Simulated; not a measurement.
# GeAsH (singlet): trial inputs and their diagnosis

3 inputs are run for GeAsH (singlet) as typed; the log has to tell whether the result can be used and what must change.

Computed with an electronic-structure code, Gaussian basis. Level: the settings change from run to run.

14 further runs of the same task are left out: 6 that didn't finish, 8 set aside as unsound or not needed.

### 1 What is computed

The geometry is a PBE0/def2-TZVP stationary point (not a proven minimum). No spin-orbit coupling is included. 

3 atoms, charge 0, spin multiplicity 1.

Atoms are counted from 1 here; the program's logs count them from 0.

Bond lengths: Ge1–As2 2.091 Å, Ge1–H3 1.526 Å. Angles: As2–Ge1–H3 180.0°.

### 2 Attempt 1

in.yaml reads:

```yaml
crystal:
  periodic: [false, false, false]
  atoms:
    - {symbol: Ge, position_ang: [0.000000, 0.000000, 0.188400]}
    - {symbol: As, position_ang: [0.000000, 0.000000, -1.902600]}
    - {symbol: H, position_ang: [0.000000, 0.000000, 1.714200]}
basis:
  gaussian: {orbitals: STO-3G, point_charges: [{charge: 1.00, position_ang: [2.520, -0.834, 0.158]}]}
magnetization: {spin_polarized: false}
correlation: {method: sc_nevpt2, electrons: outside_noble_gas}
```

Started as:

```
> dft run in.yaml --threads 1 --pin off --events-out ev --progress --plain --max-ram 2393MiB
```

The program printed:

```text
Error: this correlation method needs an active space: name one as the reference
```

Wall time 0.03 s (1 thread of Arm Neoverse V1, shared host).

**Diagnosis.** The run was refused. This method needs an active space and has none. Cure: add an active_space block.

### 3 Attempt 2

in.yaml reads:

```yaml
crystal:
  periodic: [false, false, false]
  atoms:
    - {symbol: Ge, position_ang: [0.000000, 0.000000, 0.188400]}
    - {symbol: As, position_ang: [0.000000, 0.000000, -1.902600]}
    - {symbol: H, position_ang: [0.000000, 0.000000, 1.714200]}
basis:
  gaussian: {orbitals: cc-pVTZ}
hamiltonian: {xc: pbe}
correlation: {method: sc_nevpt2, electrons: outside_noble_gas, active_space: {window: {electrons: 2, orbitals: 2}}}
scf: {lower_state_search: light}
```

Same command.

The program printed:

```text
Error: invalid value for `correlation.active_space`: it starts from restricted Hartree–Fock orbitals; set hamiltonian.xc: hf without magnetization.spin_polarized
```

Wall time 0.03 s (1 thread of Arm Neoverse V1, shared host).

**Diagnosis.** The run was refused. An active space is asked on a functional's orbitals. Cure: start from Hartree-Fock.

### 4 Attempt 3

in.yaml reads:

```yaml
crystal:
  periodic: [false, false, false]
  atoms:
    - {symbol: Ge, position_ang: [0.000000, 0.000000, 0.188400]}
    - {symbol: As, position_ang: [0.000000, 0.000000, -1.902600]}
    - {symbol: H, position_ang: [0.000000, 0.000000, 1.714200]}
basis:
  gaussian: {orbitals: cc-pVTZ}
correlation: {method: fic_mrcisd_q, electrons: outside_noble_gas, active_space: {window: {electrons: 2, orbitals: 2}, places: [1, 2]}}
scf: {omitted_lower_state_checks: [cluster_reference]}
```

Launched as before.

The program printed:

```text
Error: invalid value for `correlation.active_space`: name one of window, places and ras
```

Run time: 0.03 s. Hardware: 1 thread of Arm Neoverse V1, shared host.

What is wrong: The run was refused. The active space is defined twice. Cure: keep one definition.

### 5 Summary

| attempt | level | ended | cause | time |
| --- | --- | --- | --- | --- |
| 1 | 'sc_nevpt2'/STO-3G | refused | this method needs an active space and has none | 0.03 s |
| 2 | NEVPT2(2,2)/cc-pVTZ | refused | an active space is asked on a functional's orbitals | 0.03 s |
| 3 | MRCISD+Q(2,2)/cc-pVTZ | refused | the active space is defined twice | 0.03 s |

3 refused.
